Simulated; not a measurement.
# HfTiB4: from a guess to a relaxed structure, part 3 of 3

The task: take a trial cell of HfTiB4 to zero force and stress.

DFT PBE, scalar-relativistic, plane waves, PAW. The steps go on from the part before.

## Step 5: Full relaxation

The end of the coarse run is made exact in the group found at a tolerance of 0.06 Å and reduced to its primitive cell.

input.yaml

```yaml
crystal:
  lattice:
    - [4.5509227895, 0.0, 0.0]
    - [-2.2754613947, 3.9412147464, 0.0]
    - [0.0, 0.0, 3.963663126]
  atoms:
    - { symbol: Hf, position: [0.6666666667, 0.3333333333, 0.5] }
    - { symbol: Ti, position: [0.3333333333, 0.6666666667, 0.0] }
    - { symbol: B, position: [0.2067265481, 0.7932734519, 0.5] }
    - { symbol: B, position: [0.2067265481, 0.4134530962, 0.5] }
    - { symbol: B, position: [0.5865469038, 0.7932734519, 0.5] }
    - { symbol: B, position: [0.0, 0.0, 0.0] }
basis:
  ecutwfc: 420
kpoints:
  mp_grid: { grid: [12, 12, 10] }
hamiltonian:
  xc: pbe
scf:
  occupations: { method: gaussian, width: 0.1 }
output:
  forces: true
  stress: true
  eigenvalues: true
relax:
  adjacent_minimum: "off"
  f_tol: 0.01
  max_steps: 80
  cell: { stress_tol: 0.05 }
```

Command:

```console
dft run input.yaml --threads 1 --pin off --max-ram 2560MiB --backend cpu --events-out ev --progress --plain --runs-dir out
```

The log of the run:

```text
Warning: RAYON_NUM_THREADS=1 ignored (pool sized by the plan → 1); use --threads N
Engine: dft, x86_64-unknown-linux-gnu
Pseudopotentials: kind: paw
Pseudopotential: Hf, paw, valence charge 26, recommended cutoff 420 eV (normal), Hf.paw
Pseudopotential: Ti, paw, valence charge 12, recommended cutoff 420 eV (normal), Ti.paw
Pseudopotential: B, paw, valence charge 3, recommended cutoff 420 eV (normal), B.paw
Functional definition: PBE
  parameter kappa = 0.804
  parameter beta = 0.06672455060314922
  exchange = pbe_x(kappa = kappa, mu = beta*pi^2/3)
  correlation = pbe_c(beta = beta)
Crystal: 6 atoms, lattice volume = 71.093 Å³
Basis set: ecut = 420 eV, 1387 PW (Γ), exchange–correlation on 64×64×54 points (8 copies of the dense FFT grid, shifted against one another)
Bands: 31, of which v1, the nominal top of the filled ones, is band 25 counted from 1 (24 counted from 0)
Symmetry: 12 space group operations
Space group: P-6m2 (ITA 187), of the structure as read, at distance tolerance 4.1e-5 Å
k-points: 114 of 1440 (time reversal used)
Non-local potential: Hf, projectors of the file, l = 0: 3, l = 1: 2, l = 2: 2, l = 3: 3
Non-local potential: Ti, projectors of the file, l = 0: 3, l = 1: 2, l = 2: 3, l = 3: 1
Non-local potential: B, projectors of the file, l = 0: 2, l = 1: 2, l = 2: 1
PAW form: soft (Blöchl's): semilocal exchange-correlation on the pseudo side does not see the compensation charge
PAW one-centre angular grid: Hf, 590 points (default); XC on 64 Gauss nodes
PAW one-centre angular grid: Ti, 590 points (default); XC on 64 Gauss nodes
PAW one-centre angular grid: B, 110 points (default); XC on 64 Gauss nodes
Initial density: superposition of atomic densities (neutral atoms: chi_scale 0, normalization atom), corrected by the library's trained network
Initial wavefunctions: pseudopotential atomic-orbital guess
Functional: x = pbe(κ = 0.804, μ = 0.2195149727645171), c = pbe(β = 0.06672455060314922)
SCF iter   1: F=—  HF=-18841.918551 eV  |F-HF|=—  |Δ(HF+E_count)|=         —  Δρ=1.50e-2  dr2=3.67e-1  ethr=1.77e-3  ⟨swp⟩=4.9  Hψ=12641  notcnv=0
preconditioner: auto → Kerker (q_TF=auto, 2.573 Å⁻¹)  [metal: Δε(μ)=0.006 eV  Ē_g=9.421 eV  σ=0.100 eV  W_gap=0.03  n_scr=20 (ndim 8)  ℏωp=25.7 eV  f_vac=0.000  D(μ)=2.45/eV (n_scr^D=20)]
SCF iter   2: F=—  HF=-18841.873002 eV  |F-HF|=—  |Δ(HF+E_count)|=   4.55e-2  Δρ=7.61e-3  dr2=1.02e-1  ethr=7.33e-4  ⟨swp⟩=1.3  Hψ=4496  notcnv=0  defer=27
SCF iter   3: F=—  HF=-18841.855924 eV  |F-HF|=—  |Δ(HF+E_count)|=   1.71e-2  Δρ=1.00e-3  dr2=1.04e-3  ethr=2.03e-4  ⟨swp⟩=2.0  Hψ=4138  notcnv=0  defer=27
SCF iter   4: F=—  HF=-18841.855850 eV  |F-HF|=—  |Δ(HF+E_count)|=   7.39e-5  Δρ=6.74e-4  dr2=3.09e-4  ethr=2.07e-6  ⟨swp⟩=2.0  Hψ=6270  notcnv=0  defer=27
SCF iter   5: F=—  HF=-18841.855555 eV  |F-HF|=—  |Δ(HF+E_count)|=   2.95e-4  Δρ=2.04e-4  dr2=3.96e-5  ethr=6.18e-7  ⟨swp⟩=2.0  Hψ=6217  notcnv=0  defer=27
SCF iter   6: F=—  HF=-18841.855564 eV  |F-HF|=—  |Δ(HF+E_count)|=   9.38e-6  Δρ=5.18e-5  dr2=3.00e-6  ethr=7.92e-8  ⟨swp⟩=2.0  Hψ=5407  notcnv=0  defer=119
SCF iter   7: F=—  HF=-18841.855564 eV  |F-HF|=—  |Δ(HF+E_count)|=   3.70e-7  Δρ=1.52e-5  dr2=1.84e-7  ethr=5.99e-9  ⟨swp⟩=2.0  Hψ=6270  notcnv=0  defer=119
SCF iter   8: F=-18841.855564 eV  HF=-18841.855564 eV  |F-HF|=1.22e-8  |Δ(HF+E_count)|=   5.58e-8  Δρ=4.30e-6  dr2=1.62e-8  ethr=2.00e-10  ⟨swp⟩=8.7  Hψ=13950  notcnv=0
SCF 1 converged in 8 iterations: F = -18841.855564 eV  dr2 = 1.62e-8
relax step   1: F+E_penalty+E_count = -18841.85556390 eV  Δ(F+E_penalty+E_count) = +0.000e0 eV  max|allowed force component| = 4.899e-3 eV/Å  Δτ_max = 0.0000 Å  P = -0.323 GPa  Ω = 71.093 Å³  (8 SCF iters, dr2 threshold 1.00e-7 eV, accepted)
Crystal: 6 atoms, lattice volume = 70.926 Å³
Initial density: handed on by an earlier stage of this run
Initial wavefunctions: those handed on with the density
iter 1 solved again at ethr=9.25e-7 eV; its pass at ethr=3.10e-3 eV (dr2=4.62e-4 eV) is discarded
SCF iter   1: F=—  HF=-18841.856421 eV  |F-HF|=—  |Δ(HF+E_count)|=         —  Δρ=5.28e-4  dr2=4.61e-4  ethr=9.25e-7  ⟨swp⟩=2.7  Hψ=16398  notcnv=0
preconditioner: auto → Kerker (q_TF=auto, 2.574 Å⁻¹)  [metal: Δε(μ)=0.013 eV  Ē_g=9.307 eV  σ=0.100 eV  W_gap=0.08  n_scr=20 (ndim 8)  ℏωp=25.7 eV  f_vac=0.000  D(μ)=2.47/eV (n_scr^D=20)]
SCF iter   2: F=—  HF=-18841.856350 eV  |F-HF|=—  |Δ(HF+E_count)|=   7.08e-5  Δρ=2.78e-4  dr2=1.27e-4  ethr=9.22e-7  ⟨swp⟩=1.9  Hψ=3704  notcnv=0
SCF iter   3: F=—  HF=-18841.856317 eV  |F-HF|=—  |Δ(HF+E_count)|=   3.26e-5  Δρ=5.32e-5  dr2=3.84e-6  ethr=2.54e-7  ⟨swp⟩=2.0  Hψ=4332  notcnv=0
iter 4 did not close the SCF: its close was put off for the readings that it lacked (scf_convergence_deferred on its scf_iter line)
SCF iter   4: F=-18841.856316 eV  HF=-18841.856316 eV  |F-HF|=3.30e-7  |Δ(HF+E_count)|=   1.07e-6  Δρ=1.56e-5  dr2=2.18e-7  ethr=7.68e-9  ⟨swp⟩=2.6  Hψ=5500  notcnv=0
iter 5 did not close the SCF: its close was put off for the readings that it lacked (scf_convergence_deferred on its scf_iter line)
SCF iter   5: F=-18841.856316 eV  HF=-18841.856316 eV  |F-HF|=1.20e-7  |Δ(HF+E_count)|=   5.42e-8  Δρ=8.28e-6  dr2=4.24e-8  ethr=4.36e-10  ⟨swp⟩=2.0  Hψ=6380  notcnv=0
SCF iter   6: F=-18841.856316 eV  HF=-18841.856316 eV  |F-HF|=3.86e-10  |Δ(HF+E_count)|=   4.22e-8  Δρ=2.15e-6  dr2=3.18e-9  ethr=8.48e-11  ⟨swp⟩=2.7  Hψ=12862  notcnv=0
SCF 2 converged in 6 iterations: F = -18841.856316 eV  dr2 = 3.18e-9
relax step   2: F+E_penalty+E_count = -18841.85631594 eV  Δ(F+E_penalty+E_count) = -7.520e-4 eV  max|allowed force component| = 4.341e-3 eV/Å  Δτ_max = 0.0004 Å  P = -0.075 GPa  Ω = 70.926 Å³  energy of the carried Pulay correction = +1.367e-4 eV  (6 SCF iters, dr2 threshold 6.00e-7 eV, accepted)
Crystal: 6 atoms, lattice volume = 70.867 Å³
iter 1 solved again at ethr=2.49e-7 eV; its pass at ethr=3.10e-3 eV (dr2=1.24e-4 eV) is discarded
SCF iter   1: F=—  HF=-18841.856472 eV  |F-HF|=—  |Δ(HF+E_count)|=         —  Δρ=2.91e-4  dr2=1.27e-4  ethr=2.49e-7  ⟨swp⟩=2.0  Hψ=16415  notcnv=0
preconditioner: auto → Kerker (q_TF=auto, 2.574 Å⁻¹)  [metal: Δε(μ)=0.006 eV  Ē_g=9.310 eV  σ=0.100 eV  W_gap=0.03  n_scr=20 (ndim 8)  ℏωp=25.7 eV  f_vac=0.000  D(μ)=2.45/eV (n_scr^D=20)]
SCF iter   2: F=—  HF=-18841.856454 eV  |F-HF|=—  |Δ(HF+E_count)|=   1.84e-5  Δρ=1.51e-4  dr2=3.33e-5  ethr=2.49e-7  ⟨swp⟩=1.9  Hψ=3710  notcnv=0
SCF iter   3: F=—  HF=-18841.856446 eV  |F-HF|=—  |Δ(HF+E_count)|=   8.41e-6  Δρ=2.78e-5  dr2=9.53e-7  ethr=6.65e-8  ⟨swp⟩=2.0  Hψ=4222  notcnv=0
iter 4 did not close the SCF: its close was put off for the readings that it lacked (scf_convergence_deferred on its scf_iter line)
SCF iter   4: F=-18841.856445 eV  HF=-18841.856445 eV  |F-HF|=8.29e-8  |Δ(HF+E_count)|=   2.59e-7  Δρ=8.30e-6  dr2=5.25e-8  ethr=1.91e-9  ⟨swp⟩=2.1  Hψ=5003  notcnv=0
iter 5 did not close the SCF: its close was put off for the readings that it lacked (scf_convergence_deferred on its scf_iter line)
SCF iter   5: F=-18841.856445 eV  HF=-18841.856445 eV  |F-HF|=5.34e-8  |Δ(HF+E_count)|=   9.97e-9  Δρ=4.77e-6  dr2=1.90e-8  ethr=1.05e-10  ⟨swp⟩=2.0  Hψ=6389  notcnv=0
SCF iter   6: F=-18841.856445 eV  HF=-18841.856445 eV  |F-HF|=1.87e-9  |Δ(HF+E_count)|=   1.64e-8  Δρ=1.31e-6  dr2=1.65e-9  ethr=3.80e-11  ⟨swp⟩=2.3  Hψ=12237  notcnv=0
SCF 3 converged in 6 iterations: F = -18841.856445 eV  dr2 = 1.65e-9
relax step   3: F+E_penalty+E_count = -18841.85644530 eV  Δ(F+E_penalty+E_count) = -1.294e-4 eV  max|allowed force component| = 1.247e-3 eV/Å  Δτ_max = 0.0001 Å  P = -0.010 GPa  Ω = 70.867 Å³  energy of the carried Pulay correction = +1.793e-4 eV  (6 SCF iters, dr2 threshold 2.41e-7 eV, accepted)
Initial wavefunctions: pseudopotential atomic-orbital guess (no wavefunctions were taken with the density)
iter 1 solved again at ethr=7.14e-8 eV; its pass at ethr=3.10e-3 eV (dr2=3.57e-5 eV) is discarded
SCF iter   1: F=—  HF=-18841.856254 eV  |F-HF|=—  |Δ(HF+E_count)|=         —  Δρ=8.10e-6  dr2=6.85e-9  ethr=7.14e-8  ⟨swp⟩=3.1  Hψ=21189  notcnv=0
eigensolver tolerance schedule: the retry pair's looser diagonalisation over-reported the residual by 5204.31 of it (diagonalisation noise at 0.14 of the residual, at the tolerance the schedule requests for it); recorded, not acted on — ethr = c·dr2/N_el stays at c = 1.0e-1
preconditioner: auto → Kerker (q_TF=auto, 2.574 Å⁻¹)  [metal: Δε(μ)=0.011 eV  Ē_g=9.310 eV  σ=0.100 eV  W_gap=0.06  n_scr=20 (ndim 8)  ℏωp=25.7 eV  f_vac=0.000  D(μ)=2.44/eV (n_scr^D=20)]
SCF iter   2: F=—  HF=-18841.856264 eV  |F-HF|=—  |Δ(HF+E_count)|=   9.76e-6  Δρ=4.67e-6  dr2=3.14e-9  ethr=1.37e-11  ⟨swp⟩=3.0  Hψ=7298  notcnv=0
SCF iter   3: F=—  HF=-18841.856264 eV  |F-HF|=—  |Δ(HF+E_count)|=   5.65e-9  Δρ=2.69e-6  dr2=9.25e-10  ethr=6.28e-12  ⟨swp⟩=2.0  Hψ=4944  notcnv=0
SCF iter   4: F=—  HF=-18841.856264 eV  |F-HF|=—  |Δ(HF+E_count)|=   2.67e-9  Δρ=1.14e-6  dr2=1.92e-10  ethr=1.85e-12  ⟨swp⟩=2.7  Hψ=5586  notcnv=0
iter 5 did not close the SCF: its close was put off for the readings that it lacked (scf_convergence_deferred on its scf_iter line)
SCF iter   5: F=-18841.856264 eV  HF=-18841.856264 eV  |F-HF|=3.64e-11  |Δ(HF+E_count)|=  5.49e-10  Δρ=2.71e-7  dr2=1.53e-11  ethr=1.00e-12  ⟨swp⟩=1.0  Hψ=3534  notcnv=0
SCF iter   6: F=-18841.856264 eV  HF=-18841.856264 eV  |F-HF|=3.64e-12  |Δ(HF+E_count)|=  3.64e-11  Δρ=3.79e-8  dr2=5.65e-13  ethr=1.00e-12  ⟨swp⟩=3.1  Hψ=12110  notcnv=0
SCF 4 converged in 6 iterations: F = -18841.856264 eV  dr2 = 5.65e-13
relax step   4: F+E_penalty+E_count = -18841.85626419 eV  Δ(F+E_penalty+E_count) = +1.811e-4 eV  max|allowed force component| = 1.276e-3 eV/Å  Δτ_max = 0.0000 Å  P = -0.012 GPa  Ω = 70.867 Å³  stress off target by 1.88e-2 GPa  SCF on the basis re-selected at this cell (its energy is not comparable with the rows above)  (6 SCF iters)
basis re-selected at this cell: Δ(F+E_penalty+E_count) = +1.811e-4 eV, ΔP = -0.002 GPa vs the last step (what re-selecting the basis moved, of the pressure what is left beyond the Pulay correction that the steps carried, after the strain that the cell walked since its last selection, with what the two solves' SCF thresholds leave and, on support functions, any second-order correction that the steps lacked; it is no measure of the basis error at this ecutwfc). This SCF's stress stands 1.88e-2 GPa from its target on what of the cell is left free (relax.cell.stress_tol is 5.00e-2 GPa) and its largest allowed force component is 1.28e-3 eV/Å (relax.f_tol is 1.00e-2 eV/Å): within both
SCF converged after 6 iterations
Free energy (F): -18841.856264 eV
Harris-Foulkes:  -18841.856264 eV  (|F-HF|=3.64e-12)
Internal energy: -18841.844042 eV  (E = F + TS)
E sigma→0 (E₀):  -18841.850153 eV
Entropy (-TS):   -0.012223 eV (-2.037 meV/atom)
Fermi energy:    13.076359 eV
--- Per-component energies (eV) ---
  E_band       = -207.330039
  E_kinetic    = 883.703704
  E_local      = -7461.803235  (includes V_loc(G=0)·N_el)
  E_nonlocal   = -1188.203583
  E_hartree    = 3428.570784
  E_xc         = -524.100926
  E_vxc        = -538.379639  (∫ρ·V_xc dr)
  E_paw        = -8289.937506  (= ΣΔE_a)
  E_vpaw       = 1240.211043  (= ΣTr[D̂ρ^β])
  E_aug_tail   = 0.000107  (compensation charges beyond the density's cutoff)
  E_ewald      = -5690.073388
  E_smearing   = -0.012223  (= −TS)
  E_closure    = 0.000000  (closes the sum)
  Σ components = -18841.856264   (vs F -18841.856264, Δ=0.00e0)
--- Forces (eV/Å), atoms counted from 1 ---
  atom   1  Hf     0.00000000     0.00000000    -0.00000000
  atom   2  Ti    -0.00000000    -0.00000000     0.00000000
  atom   3  B     -0.00110469     0.00063779     0.00000000
  atom   4  B     -0.00000000    -0.00127558    -0.00000000
  atom   5  B      0.00110469     0.00063779     0.00000000
  atom   6  B      0.00000000     0.00000000    -0.00000000
  max |Σ_I F_I| component: 1.18e-16 eV/Å
--- Stress (GPa, compression-positive) ---
       -0.018842      -0.000000       0.000000
       -0.000000      -0.018842      -0.000000
        0.000000      -0.000000       0.001376
  P = ⅓ Tr σ = -0.0121 GPa (-0.121 kbar)
--- Band table (eV; the first three rows and the last of 114) ---
  k-point 0: bands = ["-48.3584", "-43.5096", "-19.8674", "-19.8674", "-19.7756", "-17.1620", "-17.1307", "-17.1307", "0.5472", "1.6291", "1.6291", "1.6321", "1.6655", "1.6655", "1.7166", "1.7650", "5.5545", "7.9268", "7.9268", "9.9811", "10.4436", "10.4436", "11.3604", "11.8374", "11.8374", "13.8441", "15.0276", "15.0276", "15.6067", "15.6067", "16.4815"]
  k-point 1: bands = ["-48.3584", "-43.5095", "-19.8671", "-19.8671", "-19.7792", "-17.1664", "-17.1307", "-17.1307", "0.6287", "1.6295", "1.6295", "1.6314", "1.6654", "1.6654", "1.7166", "1.7687", "5.6142", "7.8952", "7.8952", "9.4435", "10.4244", "10.4244", "11.7612", "12.0116", "12.0116", "13.9357", "14.5479", "14.5479", "15.7654", "15.9349", "15.9349"]
  k-point 2: bands = ["-48.3582", "-43.5092", "-19.8663", "-19.8663", "-19.7884", "-17.1779", "-17.1304", "-17.1304", "0.8545", "1.6296", "1.6305", "1.6305", "1.6652", "1.6652", "1.7166", "1.7826", "5.7523", "7.8113", "7.8113", "8.6046", "10.4390", "10.4390", "12.0927", "12.4305", "12.4305", "13.8341", "13.8341", "14.0352", "15.5564", "16.2093", "16.2093"]
  k-point 113: bands = ["-48.3576", "-43.5084", "-19.8706", "-19.8679", "-19.8189", "-17.2001", "-17.1373", "-17.1246", "1.6029", "1.6299", "1.6310", "1.6651", "1.6660", "1.7102", "1.7243", "2.6176", "6.2397", "6.4572", "6.5677", "7.7455", "9.2801", "10.7269", "12.2473", "13.1331", "13.4053", "13.6073", "14.1483", "14.1495", "15.6084", "15.8284", "15.9968"]
--- Relaxed structure (3 steps of the walk, 3 accepted, 1 SCFs on fresh bases) ---
  F+E_penalty+E_count = -18841.85626419 eV   max|allowed force component| = 1.276e-3 eV/Å   (the final SCF, on the basis selected at the relaxed cell)
  cell:  # Å, volume = 70.8673 Å³
    - [4.551644683946615, -2.8872298009427156e-11, 0.0]
    - [-2.2758223419483037, 3.941839925312598, 0.0]
    - [0.0, 0.0, 3.949831870463002]
  atoms:
    - { symbol: Hf, position: [0.6666666666666669, 0.33333333333333337, 0.5000000000000001] }
    - { symbol: Ti, position: [0.3333333333333333, 0.6666666666666666, 0.0] }
    - { symbol: B, position: [0.20666012805118303, 0.7933398719488168, 0.5000000000000001] }
    - { symbol: B, position: [0.20666012805118306, 0.41332025610236606, 0.5000000000000001] }
    - { symbol: B, position: [0.586679743897634, 0.7933398719488169, 0.5000000000000001] }
    - { symbol: B, position: [-6.130085329090501e-21, -6.304223795216159e-21, 0.0] }
```

Run time: 50 s. Hardware: 1 thread of Intel Xeon 6975P-C (Granite Rapids), shared host; peak memory 0.55 GiB.

Relaxation path:

| step | E - E(step 1) (eV/cell) | largest force component (eV/Å) | pressure (GPa) | volume (Å³) |
| --- | --- | --- | --- | --- |
| 1 | 0.0000 | 0.0049 | -0.32 | 71.09 |
| 2 | -0.0008 | 0.0043 | -0.08 | 70.93 |
| 3 | -0.0009 | 0.0012 | -0.01 | 70.87 |
| 4 | -0.0007 | 0.0013 | -0.01 | 70.87 |

Step 1 is the start. Step 4 repeats the geometry before it on a plane-wave basis chosen anew for that cell, so its energy need not be comparable with the rows above.

|  | before | after | change |
| --- | --- | --- | --- |
| a (Å) | 4.551 | 4.552 | 0.0 % |
| b (Å) | 4.551 | 4.552 | 0.0 % |
| c (Å) | 3.964 | 3.950 | -0.3 % |
| volume (Å³/atom) | 11.85 | 11.81 | -0.3 % |
| shortest distance (Å) | 1.729 | 1.730 | +0.1 % |
| space group (0.01 Å) | P-6m2 | P-6m2 | same |

Forces and stress were held to the start's 12 operations: a distortion of lower symmetry was not tested.

## Step 6: The same system, input altered

input.yaml, as its differences from that of step 5:

```diff
@@ -14,2 +14,3 @@
   ecutwfc: 420
+  ecutrho_ratio: 1
 kpoints:
@@ -20,6 +21,7 @@
   occupations: { method: gaussian, width: 0.1 }
+  max_iter: 75
 output:
   forces: true
+  eigenvalues: true
   stress: true
-  eigenvalues: true
 relax:
```

Command:

```console
dft run input.yaml --threads 1 --pin off --max-ram 2560MiB --backend cpu --events-out ev --progress --plain --runs-dir out
```

The log of the run, shortened:

```text
Warning: basis.ecutrho_ratio = 1 (ecutrho = 420 eV) is below the records' recommended 1680 eV
settings of this run that can trade accuracy for cost: basis.ecutrho_ratio < 4. Do not mix this run's numbers with those of runs without the same settings; the input reference describes each key
Warning: RAYON_NUM_THREADS=1 ignored (pool sized by the plan → 1); use --threads N
[...]
[... 2 set-up lines as earlier in the session ...]
[...]
    - { symbol: Ti, position: [0.33333333333333326, 0.6666666666666665, 0.0] }
    - { symbol: B, position: [0.20885935002836942, 0.7911406499716307, 0.49999999999999994] }
    - { symbol: B, position: [0.20885935002836936, 0.4177187000567386, 0.49999999999999994] }
    - { symbol: B, position: [0.5822812999432614, 0.7911406499716307, 0.49999999999999994] }
    - { symbol: B, position: [1.2063253334001327e-19, -3.6679120261933196e-20, 0.0] }
settings of this run that can trade accuracy for cost: basis.ecutrho_ratio < 4. Do not mix this run's numbers with those of runs without the same settings; the input reference describes each key
```

Wall time 91 s (1 thread of Intel Xeon 6975P-C (Granite Rapids), shared host); peak memory 0.53 GiB.

## Step 7: Checking the result

This run ends as converged, with warnings (cutoff below recommended). Its log warns: «basis.ecutrho_ratio = 1 (ecutrho = 420 eV) is below the records' recommended 1680 eV»

Look at the input: basis.ecutrho_ratio is 1. The density cutoff must be at least four times the energy cutoff of the waves.

The way back: delete basis.ecutrho_ratio (the default then holds).

| run | ending | energy change | pressure (GPa) | gap (eV) | force (eV/Å) | cycles | time |
| --- | --- | --- | --- | --- | --- | --- | --- |
| step 5 | converged | 0 | 0.0 | 0.00 | 0.00 | - | 50 s |
| altered | converged | -41.2 meV/atom | 0.0 | 0.00 | 0.00 | - | 91 s |

Changing the numerical grids moves the energy by -41.2 meV/atom, and the final volume goes from 70.87 to 73.23 Å³. The log warns that the cutoff is under what these potentials recommend, so the shift holds truncation error. Cost: 91 s against 50 s.

## Step 8: Summary of results

The summary covers parts 1 to 3. Changes of volume or cell count from the first structure of part 1.

```
                              quantity                                                                       value
symmetry at the end (tolerance 0.05 Å)                                                 space group P-6m2 (No. 187)
                     conventional cell  a = 4.552 Å, b = 4.552 Å, c = 3.950 Å, α = 90.00°, β = 90.00°, γ = 120.00°
                                volume                                                               11.81 Å³/atom
              energy over the elements                                                               +0.47 eV/atom
                       gap on the mesh                                                                none (metal)
```

**Reading.** The space group P-6m2 (No. 187) is kept, and the volume per atom shrinks by 10.8 % from the first guess. With a positive formation energy it can't be a ground state. No finished test with a distortion of lower symmetry is shown, so the end may be a saddle point. Spin-orbit coupling is left out for Hf. Other magnetic orders were not searched.
